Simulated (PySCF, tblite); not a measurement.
# C8H7Br: diradical character, part 2 of 2

tblite 0.8.0 and PySCF 2.14.0. Atoms count from 0. The steps go on from the part before.

## (8) Diradical character (C8H7Br (triplet)): CASSCF and SC-NEVPT2/def2-SVP (6,6), geometry of multiplicity 3

The job: settings as JSON, then the geometry in Å.

```
{"job": {"kind": "cas", "basis": "def2-SVP", "active": "natural", "max": 6}, "charge": 0, "high_spin_multiplicity": 3}
Br     3.677860     0.536117    -1.345428
C      2.038589     0.199396    -0.543985
C      1.988204    -0.450055     0.723957
C      0.802030    -0.723317     1.350704
C     -0.413543    -0.295061     0.611360
C     -0.358586     0.343918    -0.639721
C      0.799164     0.636660    -1.300660
C     -1.868812     0.443093    -0.717238
C     -1.908866    -0.270601     0.677682
H      2.936562    -0.728742     1.189816
H      0.763185    -1.220330     2.320144
H      0.889100     1.129791    -2.267327
H     -2.269448     1.468689    -0.725264
H     -2.331864    -0.122347    -1.540810
H     -2.410282    -1.256722     0.685631
H     -2.348192     0.327398     1.498219
```

With the program's defaults for keys left out, this is: CASSCF and SC-NEVPT2/def2-SVP spin states, gas phase.

Standard output:

```text
start orbitals: natural orbitals of the high-spin HF determinant (converged)
active space: 6 electrons in 6 orbitals, 42 closed; orbitals optimised for multiplicities 3 1
macro   0  E = -2878.8470853484  dE =  0.000e+00  |g| = 1.014e-01
macro   1  E = -2878.8496688081  dE = -2.583e-03  |g| = 3.100e-02
macro   2  E = -2878.8499711975  dE = -3.024e-04  |g| = 1.081e-02
macro   3  E = -2878.8499864671  dE = -1.527e-05  |g| = 4.269e-03
macro   4  E = -2878.8499888355  dE = -2.368e-06  |g| = 9.418e-04
macro   5  E = -2878.8499889390  dE = -1.035e-07  |g| = 3.359e-04
macro   6  E = -2878.8499889498  dE = -1.075e-08  |g| = 1.158e-04
CASSCF converged, mean energy = -2878.8499889498
2S+1 = 3  root 0  E(CAS) = -2878.79526948  E(NEVPT2) = -2879.98806425  occupations 1.913 1.854 1.073 0.928 0.149 0.083
2S+1 = 3  root 1  E(CAS) = -2878.72942702  E(NEVPT2) = -2879.94277960  occupations 1.880 1.537 1.354 0.692 0.439 0.099
2S+1 = 1  root 0  E(CAS) = -2878.90470842  E(NEVPT2) = -2880.11731472  occupations 1.955 1.904 1.857 0.145 0.096 0.043
2S+1 = 1  root 1  E(CAS) = -2878.73132627  E(NEVPT2) = -2879.93453690  occupations 1.849 1.508 1.366 0.682 0.471 0.124
2S+1 = 1  root 2  E(CAS) = -2878.64898017  E(NEVPT2) = -2879.84730755  occupations 1.697 1.591 1.172 1.029 0.269 0.242
D(spin-spin) = -0.1604 cm-1, E/D = 0.157
D(spin-orbit) = -0.0000 cm-1, D(total) = -0.1604 cm-1, E/D = 0.157
```

Wall time 40 s (1 thread of Intel Xeon at 2.70GHz, shared host); peak memory 0.72 GiB.

In short:

```csv
quantity,value
low less high spin (NEVPT2),-81.1 kcal/mol
diradical index y0,0.14
zero-field D,-0.160 cm⁻¹
```

## (9) Diradical character (C₈H₇Br (triplet)): CASSCF and SC-NEVPT2/def2-SVP (2,2), geometry of multiplicity 3

Settings changed since step 8:

```diff
@@ -1,2 +1,2 @@
-{"job": {"kind": "cas", "basis": "def2-SVP", "active": "natural", "max": 6}, "charge": 0, "high_spin_multiplicity": 3}
+{"job": {"kind": "cas", "basis": "def2-SVP", "active": "magnetic"}, "charge": 0, "high_spin_multiplicity": 3}
 Br     3.677860     0.536117    -1.345428
```

Method: CASSCF and SC-NEVPT2/def2-SVP spin states, gas phase.

Standard output:

```text
start orbitals: natural orbitals of the high-spin HF determinant (converged)
active space: 2 electrons in 2 orbitals, 44 closed; orbitals optimised for multiplicities 3 1
macro   0  E = -2878.7715243018  dE =  0.000e+00  |g| = 1.585e-01
macro   1  E = -2878.7768437515  dE = -5.319e-03  |g| = 6.099e-02
macro   2  E = -2878.7781375459  dE = -1.294e-03  |g| = 3.799e-02
macro   3  E = -2878.7788246762  dE = -6.871e-04  |g| = 3.359e-02
macro   4  E = -2878.7803880906  dE = -1.563e-03  |g| = 5.797e-02
macro   5  E = -2878.7809761297  dE = -5.880e-04  |g| = 3.275e-02
macro   6  E = -2878.7813290675  dE = -3.529e-04  |g| = 9.700e-03
macro   7  E = -2878.7813887706  dE = -5.970e-05  |g| = 8.279e-03
macro   8  E = -2878.7814412551  dE = -5.248e-05  |g| = 6.088e-03
macro   9  E = -2878.7814547258  dE = -1.347e-05  |g| = 3.441e-03
macro  10  E = -2878.7814600807  dE = -5.355e-06  |g| = 1.698e-03
macro  11  E = -2878.7814613032  dE = -1.222e-06  |g| = 1.186e-03
macro  12  E = -2878.7814617411  dE = -4.379e-07  |g| = 6.538e-04
macro  13  E = -2878.7814618839  dE = -1.428e-07  |g| = 4.015e-04
macro  14  E = -2878.7814619187  dE = -3.482e-08  |g| = 1.851e-04
CASSCF converged, mean energy = -2878.7814619187
2S+1 = 3  root 0  E(CAS) = -2878.72210097  E(NEVPT2) = -2879.98784646  occupations 1.000 1.000
2S+1 = 1  root 0  E(CAS) = -2878.84082287  E(NEVPT2) = -2880.11524824  occupations 1.904 0.096
2S+1 = 1  root 1  E(CAS) = -2878.53857554  E(NEVPT2) = -2879.96587464  occupations 1.003 0.997
2S+1 = 1  root 2  E(CAS) = -2878.41215576  E(NEVPT2) = -2879.92305580  occupations 1.904 0.096
D(spin-spin) = 0.0722 cm-1, E/D = 0.299
D(spin-orbit) = 0.0000 cm-1, D(total) = 0.0722 cm-1, E/D = 0.299
```

It took 24 s on 1 thread of Intel Xeon at 2.70GHz, shared host; peak memory 0.59 GiB.

Key values:

```csv
quantity,value
low less high spin (NEVPT2),-79.9 kcal/mol
diradical index y0,0.10
zero-field D,0.072 cm⁻¹
```

## (10) Diradical character (C8H7Br (triplet)): TPSSh/def2-SVP, geometry of multiplicity 3

Settings changed since step 9:

```diff
@@ -1,2 +1,2 @@
-{"job": {"kind": "cas", "basis": "def2-SVP", "active": "magnetic"}, "charge": 0, "high_spin_multiplicity": 3}
+{"job": {"kind": "bs", "xc": "TPSSh", "basis": "def2-SVP", "rks": true, "grid": 2}, "charge": 0, "high_spin_multiplicity": 3}
 Br     3.677860     0.536117    -1.345428
```

Method: TPSSh/def2-SVP high-spin, broken-symmetry and restricted single points, gas phase.

Standard output:

```text
high-spin state, multiplicity 3
final grid: 140344 points
cycle   1  E = -2882.4677145089  dE = -4.633e-02  |g| = 1.340e-01  |ddm| = 1.125e+00
cycle   2  E = -2882.4644039184  dE =  3.311e-03  |g| = 1.596e-01  |ddm| = 3.687e-01
cycle   3  E = -2882.4757710059  dE = -1.137e-02  |g| = 3.941e-02  |ddm| = 2.583e-01
cycle   4  E = -2882.4767929439  dE = -1.022e-03  |g| = 1.542e-02  |ddm| = 6.539e-02
cycle   5  E = -2882.4769898335  dE = -1.969e-04  |g| = 1.463e-02  |ddm| = 5.019e-02
cycle   6  E = -2882.4771835210  dE = -1.937e-04  |g| = 6.455e-03  |ddm| = 3.473e-02
cycle   7  E = -2882.4772231833  dE = -3.966e-05  |g| = 1.757e-03  |ddm| = 1.326e-02
cycle   8  E = -2882.4772364212  dE = -1.324e-05  |g| = 1.431e-03  |ddm| = 1.422e-02
cycle   9  E = -2882.4772408164  dE = -4.395e-06  |g| = 6.663e-04  |ddm| = 6.809e-03
cycle  10  E = -2882.4772423311  dE = -1.515e-06  |g| = 4.188e-04  |ddm| = 6.463e-03
cycle  11  E = -2882.4772425084  dE = -1.773e-07  |g| = 1.585e-04  |ddm| = 1.439e-03
cycle  12  E = -2882.4772425356  dE = -2.719e-08  |g| = 5.475e-05  |ddm| = 7.955e-04
cycle  13  E = -2882.4772425377  dE = -2.145e-09  |g| = 3.761e-05  |ddm| = 1.564e-04
converged SCF energy = -2882.4772425377

broken-symmetry state, M_S = 0, start: spins of the second site flipped
final grid: 140344 points
cycle   1  E = -2882.5778342028  dE = -1.089e-01  |g| = 5.751e-02  |ddm| = 9.768e-01
cycle   2  E = -2882.5830844332  dE = -5.250e-03  |g| = 6.538e-02  |ddm| = 2.703e-01
cycle   3  E = -2882.5859890090  dE = -2.905e-03  |g| = 2.484e-02  |ddm| = 1.059e-01
cycle   4  E = -2882.5871977394  dE = -1.209e-03  |g| = 1.895e-02  |ddm| = 7.912e-02
cycle   5  E = -2882.5879317454  dE = -7.340e-04  |g| = 1.236e-02  |ddm| = 6.347e-02
cycle   6  E = -2882.5883645452  dE = -4.328e-04  |g| = 7.404e-03  |ddm| = 5.724e-02
cycle   7  E = -2882.5884899916  dE = -1.254e-04  |g| = 4.895e-03  |ddm| = 3.009e-02
cycle   8  E = -2882.5885346588  dE = -4.467e-05  |g| = 2.867e-03  |ddm| = 2.173e-02
cycle   9  E = -2882.5885420078  dE = -7.349e-06  |g| = 1.254e-03  |ddm| = 6.956e-03
cycle  10  E = -2882.5885434851  dE = -1.477e-06  |g| = 6.090e-04  |ddm| = 4.015e-03
cycle  11  E = -2882.5885437009  dE = -2.158e-07  |g| = 2.557e-04  |ddm| = 1.426e-03
cycle  12  E = -2882.5885437469  dE = -4.595e-08  |g| = 1.187e-04  |ddm| = 5.446e-04
cycle  13  E = -2882.5885437514  dE = -4.484e-09  |g| = 7.904e-05  |ddm| = 2.446e-04
converged SCF energy = -2882.5885437514

<S^2> high spin = 2.0406, broken symmetry = 0.0000
E(HS) - E(BS) = 24427.79 cm-1
J_noodleman = -24427.79 cm-1
J_unprojected = -12213.90 cm-1
J_yamaguchi = -11970.77 cm-1

restricted closed-shell singlet
final grid: 140344 points
cycle   1  E = -2882.5844123500  dE =  2.843e-04  |g| = 1.214e-01  |ddm| = 3.650e-01
cycle   2  E = -2882.5749848902  dE =  9.427e-03  |g| = 2.200e-01  |ddm| = 4.234e-01
cycle   3  E = -2882.5882549419  dE = -1.327e-02  |g| = 3.045e-02  |ddm| = 2.750e-01
cycle   4  E = -2882.5885343541  dE = -2.794e-04  |g| = 5.778e-03  |ddm| = 4.630e-02
cycle   5  E = -2882.5885425797  dE = -8.226e-06  |g| = 2.163e-03  |ddm| = 9.008e-03
cycle   6  E = -2882.5885436817  dE = -1.102e-06  |g| = 5.338e-04  |ddm| = 3.152e-03
cycle   7  E = -2882.5885437458  dE = -6.413e-08  |g| = 1.930e-04  |ddm| = 1.073e-03
cycle   8  E = -2882.5885437556  dE = -9.779e-09  |g| = 4.895e-05  |ddm| = 3.203e-04
converged SCF energy = -2882.5885437556
```

Wall time 3.5 min (1 thread of Intel Xeon at 2.70GHz, shared host); peak memory 0.79 GiB.

The broken-symmetry state collapsed to a closed shell, so its J has no meaning.

From this job:

```csv
quantity,value
closed shell less high spin,-69.8 kcal/mol
```

## (11) Diradical character (C8H7Br (triplet)): CASSCF and SC-NEVPT2/def2-SVP, X2C (2,2), geometry of multiplicity 3

Settings changed since step 10:

```diff
@@ -1,2 +1,2 @@
-{"job": {"kind": "bs", "xc": "TPSSh", "basis": "def2-SVP", "rks": true, "grid": 2}, "charge": 0, "high_spin_multiplicity": 3}
+{"job": {"kind": "cas", "basis": "def2-SVP", "active": "magnetic", "x2c": true}, "charge": 0, "high_spin_multiplicity": 3}
 Br     3.677860     0.536117    -1.345428
```

Level: CASSCF and SC-NEVPT2/def2-SVP spin states, scalar X2C, gas phase.

Standard output:

```text
start orbitals: natural orbitals of the high-spin HF determinant (converged)
active space: 2 electrons in 2 orbitals, 44 closed; orbitals optimised for multiplicities 3 1
macro   0  E = -2903.5671563091  dE =  0.000e+00  |g| = 1.586e-01
macro   1  E = -2903.5724839233  dE = -5.328e-03  |g| = 6.105e-02
macro   2  E = -2903.5737768862  dE = -1.293e-03  |g| = 3.797e-02
macro   3  E = -2903.5744615696  dE = -6.847e-04  |g| = 3.350e-02
macro   4  E = -2903.5760249227  dE = -1.563e-03  |g| = 5.793e-02
macro   5  E = -2903.5766115802  dE = -5.867e-04  |g| = 3.283e-02
macro   6  E = -2903.5769676246  dE = -3.560e-04  |g| = 9.750e-03
macro   7  E = -2903.5770273591  dE = -5.973e-05  |g| = 8.329e-03
macro   8  E = -2903.5770800217  dE = -5.266e-05  |g| = 6.076e-03
macro   9  E = -2903.5770933696  dE = -1.335e-05  |g| = 3.381e-03
macro  10  E = -2903.5770986782  dE = -5.309e-06  |g| = 1.700e-03
macro  11  E = -2903.5770999176  dE = -1.239e-06  |g| = 1.211e-03
macro  12  E = -2903.5771003724  dE = -4.548e-07  |g| = 6.684e-04
macro  13  E = -2903.5771005216  dE = -1.493e-07  |g| = 4.001e-04
macro  14  E = -2903.5771005571  dE = -3.550e-08  |g| = 1.851e-04
CASSCF converged, mean energy = -2903.5771005571
2S+1 = 3  root 0  E(CAS) = -2903.51769720  E(NEVPT2) = -2904.78311364  occupations 1.000 1.000
2S+1 = 1  root 0  E(CAS) = -2903.63650392  E(NEVPT2) = -2904.91061280  occupations 1.904 0.096
2S+1 = 1  root 1  E(CAS) = -2903.33395969  E(NEVPT2) = -2904.76122845  occupations 1.006 0.994
2S+1 = 1  root 2  E(CAS) = -2903.20746537  E(NEVPT2) = -2904.71854118  occupations 1.904 0.096
D(spin-spin) = 0.0723 cm-1, E/D = 0.300
D(spin-orbit) = 0.0000 cm-1, D(total) = 0.0723 cm-1, E/D = 0.300
```

Run time: 36 s. Hardware: 1 thread of Intel Xeon at 2.70GHz, shared host; peak memory 0.72 GiB.

Key values:

```csv
quantity,value
low less high spin (NEVPT2),-80.0 kcal/mol
diradical index y0,0.10
zero-field D,0.072 cm⁻¹
```

## (12) Spin gaps side by side

J for H = −2J S1·S2; the gap is low spin less high spin (projected; unprojected where the broken-symmetry state collapsed; or NEVPT2):

```csv
step,level,geometry,J (cm⁻¹),gap (kcal/mol),time
5,"CASSCF and SC-NEVPT2/def2-SVP (2,2)",geometry of multiplicity 1,–,-105.2,50 s
6,TPSSh/def2-SVP,geometry of multiplicity 1,–,-100.7,4.3 min
7,"CASSCF and SC-NEVPT2/def2-SVP, X2C (2,2)",geometry of multiplicity 1,–,-105.2,57 s
8,"CASSCF and SC-NEVPT2/def2-SVP (6,6)",geometry of multiplicity 3,–,-81.1,40 s
9,"CASSCF and SC-NEVPT2/def2-SVP (2,2)",geometry of multiplicity 3,–,-79.9,24 s
10,TPSSh/def2-SVP,geometry of multiplicity 3,–,-69.8,3.5 min
11,"CASSCF and SC-NEVPT2/def2-SVP, X2C (2,2)",geometry of multiplicity 3,–,-80.0,36 s
```

CASSCF times leave out a start SCF that an earlier step had already made.

## (13) What came out

This closing draws on all 2 parts.

```
                                                                                             quantity            value
low less high spin (NEVPT2) (step 5, CASSCF and SC-NEVPT2/def2-SVP (2,2), geometry of multiplicity 1)  -105.2 kcal/mol
         diradical index y0 (step 5, CASSCF and SC-NEVPT2/def2-SVP (2,2), geometry of multiplicity 1)             0.06
               zero-field D (step 5, CASSCF and SC-NEVPT2/def2-SVP (2,2), geometry of multiplicity 1)       0.081 cm⁻¹
```

In words: In steps 5, 7, 8, 9, 11 y0 is under 0.15: in the low-spin state the magnetic electrons pair up in one orbital, so J is a formal number and only the gap is given.
